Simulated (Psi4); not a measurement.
# GaBH3ClO (SMILES O[B](Cl)[GaH2]) at MP3/6-31G(d) (spherical functions)

What is the energy change on altering one bond length of GaBH3ClO at MP3/6-31G* (spherical functions)? 

The calculation is run with Psi4 1.11.

## Step 1: The structure to begin with

GaBH3ClO: 7 atoms, total charge 0, spin state singlet. SMILES: `O[B](Cl)[GaH2]`. The coordinates come from a PBE0-D4/def2-TZVP relaxation. This is one conformer, not always the lowest.

Bond lengths: O1–B2 1.344 Å, B2–Cl3 1.789 Å, B2–Ga4 2.095 Å, O1–H5 0.965 Å, Ga4–H6 1.572 Å, Ga4–H7 1.572 Å. Angles: O1–B2–Cl3 118.4°, O1–B2–Ga4 123.4°, Cl3–B2–Ga4 118.3°, B2–O1–H5 114.1°, B2–Ga4–H6 121.3°, B2–Ga4–H7 121.3°, H6–Ga4–H7 117.4°.

## Step 2: The energy at MP3/6-31G(d) (spherical functions)

File bclgah3o.xyz:

```xyz
7
BClGaH3O
O     -0.845500    -1.229100     0.927100
B     -0.031900    -0.664900     0.017900
Cl     0.899000    -1.736200    -1.070500
Ga     0.202400     1.406200    -0.190800
H     -0.850900    -2.194300     0.905900
H     -0.691300     2.232500    -1.186100
H      1.318000     2.185900     0.596500
```

File run_ase.py:

```python
import numpy as np
from ase.calculators.psi4 import Psi4
from ase.io import read

a = read('bclgah3o.xyz')
calc = Psi4(atoms=a, method='mp3', basis='6-31G*', memory='2200MB', num_threads=1, charge=0, multiplicity=1, label='bclgah3o')
calc.psi4.set_options({'puream': True, 'e_convergence': 1e-09, 'd_convergence': 1e-08, 'scf_type': 'pk', 'num_frozen_docc': 16, 'mp_type': 'conv'})
a.calc = calc

print(f'energy: {a.get_potential_energy():.6f} eV')
```

Launch:

```console
python run_ase.py
```

bclgah3o.dat:

```text
[...]
  Running in c1 symmetry.
[...]
  Nuclear repulsion =  275.852652829301860
[...]
  Multiplicity = 1
[...]
  Nalpha       = 32
  Nbeta        = 32
[...]
    Number of basis functions: 84
[...]
   @RHF iter   1: -2482.25419446397791   -3.25098e+00   3.08981e-02 DIIS/ADIIS
[...]
   @RHF iter  13: -2483.80086539416379    2.72848e-12   3.33931e-09 DIIS
[...]
    Orbital Energies [Eh]
    ---------------------
    Doubly Occupied:
       1A   -378.834826     2A   -104.812412     3A    -48.213305
       4A    -42.544830     5A    -42.541767     6A    -42.541466
       7A    -20.605255     8A    -10.554209     9A     -8.022084
      10A     -8.020040    11A     -8.019819    12A     -7.678755
      13A     -6.420354    14A     -4.515452    15A     -4.508463
      16A     -4.507679    17A     -1.399293    18A     -1.204301
      19A     -1.199900    20A     -1.199276    21A     -1.193862
      22A     -1.193253    23A     -1.106800    24A     -0.784219
      25A     -0.655818    26A     -0.615250    27A     -0.572596
      28A     -0.550241    29A     -0.474812    30A     -0.472378
      31A     -0.423559    32A     -0.383374
[...]
  @RHF Final Energy: -2483.80086539416379
   => Energetics <=
    Nuclear Repulsion Energy =            275.8526528293018600
    One-Electron Energy =               -4007.7677368873119121
    Two-Electron Energy =                1248.1142186638464864
    Total Energy =                      -2483.8008653941633384
[...]
 Multipole Moments:
 ------------------------------------------------------------------------------------
     Multipole            Electronic (a.u.)      Nuclear  (a.u.)        Total (a.u.)
 ------------------------------------------------------------------------------------
 L = 1.  Multiply by 2.5417464519 to convert [e a0] to [Debye]
 Dipole X            :          0.7518231           -1.0240106           -0.2721875
 Dipole Y            :          4.0305884           -4.4198564           -0.3892681
 Dipole Z            :         -0.7415114            1.0399872            0.2984758
 Magnitude           :                                                    0.5609844
[...]
	SCS-MP2 Total Energy (a.u.)        : -2484.38723758521746
	SOS-MP2 Total Energy (a.u.)        : -2484.37203094411279
[...]
	SOS-PI-MP2 Total Energy (a.u.)     : -2484.41596675564733
[...]
	MP2 Total Energy (a.u.)            : -2484.41765086742635
[...]
	SCS-MP3 Total Energy (a.u.)        : -2484.38667694316200
[...]
	MP3 Total Energy (a.u.)            : -2484.41540829920496
[...]
```

On the terminal:

```text
energy: -67604.386720 eV
```

It took 9.3 s on 1 thread of AMD EPYC 7R43 (Zen 3), shared host; peak memory 0.47 GiB.

## Step 3: The distorted shape, same level

File calc.py:

```python
import psi4

psi4.set_memory('2200 MB')
psi4.set_num_threads(1)
psi4.set_output_file('bclgah3o.out', False)

geom = psi4.geometry("""
0 1
O     -1.124769    -0.907711     1.253619
B     -0.311169    -0.343511     0.344419
Cl     0.899000    -1.736200    -1.070500
Ga    -0.076869     1.727589     0.135719
H     -1.130169    -1.872911     1.232419
H     -0.970569     2.553889    -0.859581
H      1.038731     2.507289     0.923019
symmetry c1
""")

psi4.set_options({
    'puream': True,
    'e_convergence': 1e-09,
    'd_convergence': 1e-08,
    'scf_type': 'pk',
    'num_frozen_docc': 16,
    'mp_type': 'conv',
})

e = psi4.energy("mp3/6-31G*", molecule=geom)
print(f'total energy {e:.8f} hartree = {e * 27.211386:.5f} eV')
for k, v in sorted(psi4.core.scalar_variables().items()):
    print(f'{k:45s} {v:18.10f}')
```

Launch:

```console
python calc.py
```

bclgah3o.out:

```text
[...]
  Running in c1 symmetry.
[...]
  Nuclear repulsion =  255.052151792941231
[...]
  Multiplicity = 1
[...]
  Nalpha       = 32
  Nbeta        = 32
[...]
    Number of basis functions: 84
[...]
   @RHF iter   1: -2482.21455224014517   -3.66063e+00   3.08355e-02 DIIS/ADIIS
[...]
   @RHF iter  12: -2483.75698085951763   -2.72848e-11   9.28136e-09 DIIS
[...]
    Orbital Energies [Eh]
    ---------------------
    Doubly Occupied:
       1A   -378.864638     2A   -104.770526     3A    -48.242672
       4A    -42.574242     5A    -42.571097     6A    -42.571046
       7A    -20.649768     8A    -10.505690     9A     -7.973488
      10A     -7.971635    11A     -7.971633    12A     -7.741097
      13A     -6.449848    14A     -4.544852    15A     -4.537799
      16A     -4.537733    17A     -1.437152    18A     -1.233711
      19A     -1.229144    20A     -1.228917    21A     -1.223468
      22A     -1.223379    23A     -1.012894    24A     -0.823496
      25A     -0.665998    26A     -0.627484    27A     -0.602644
      28A     -0.502815    29A     -0.444530    30A     -0.419650
      31A     -0.415101    32A     -0.396890
[...]
  @RHF Final Energy: -2483.75698085951763
   => Energetics <=
    Nuclear Repulsion Energy =            255.0521517929412312
    One-Electron Energy =               -3965.6881949605190130
    Two-Electron Energy =                1226.8790623080599289
    Total Energy =                      -2483.7569808595176255
[...]
 Multipole Moments:
 ------------------------------------------------------------------------------------
     Multipole            Electronic (a.u.)      Nuclear  (a.u.)        Total (a.u.)
 ------------------------------------------------------------------------------------
 L = 1.  Multiply by 2.5417464519 to convert [e a0] to [Debye]
 Dipole X            :         -0.0833743           -0.8716272           -0.9550014
 Dipole Y            :          5.1500720           -4.5952227            0.5548493
 Dipole Z            :          0.2394368            0.8618218            1.1012586
 Magnitude           :                                                    1.5596974
[...]
	SCS-MP2 Total Energy (a.u.)        : -2484.34062578468001
	SOS-MP2 Total Energy (a.u.)        : -2484.32639587589711
[...]
	SOS-PI-MP2 Total Energy (a.u.)     : -2484.37019703100304
[...]
	MP2 Total Energy (a.u.)            : -2484.36908560224583
[...]
	SCS-MP3 Total Energy (a.u.)        : -2484.34010803968476
[...]
	MP3 Total Energy (a.u.)            : -2484.36701462226483
[...]
```

Wall time 9.3 s (1 thread of AMD EPYC 7R43 (Zen 3), shared host); peak memory 0.45 GiB.

## Step 4: Outcome

At MP3/6-31G* (spherical functions), 16 core orbitals frozen:

```
                                                          quantity           value
                                         first shape: total energy  -2484.41541 Eh
                  first shape: HOMO energy (Hartree–Fock orbitals)       -10.43 eV
                  first shape: LUMO energy (Hartree–Fock orbitals)         1.00 eV
                first shape: HOMO–LUMO gap (Hartree–Fock orbitals)        11.44 eV
         first shape: correlation energy (16 core orbitals frozen)      -614.5 mEh
                                     distorted shape: total energy  -2484.36701 Eh
              distorted shape: HOMO energy (Hartree–Fock orbitals)       -10.80 eV
              distorted shape: LUMO energy (Hartree–Fock orbitals)         0.41 eV
            distorted shape: HOMO–LUMO gap (Hartree–Fock orbitals)        11.21 eV
     distorted shape: correlation energy (16 core orbitals frozen)      -610.0 mEh
energy change with the B2–Cl3 bond stretched from 1.789 to 2.325 Å        1.317 eV
```

With the B2–Cl3 bond stretched from 1.789 to 2.325 Å the energy rises by 1.32 eV (30 kcal/mol). The first shape isn't relaxed at this level, so the change isn't measured from a minimum.
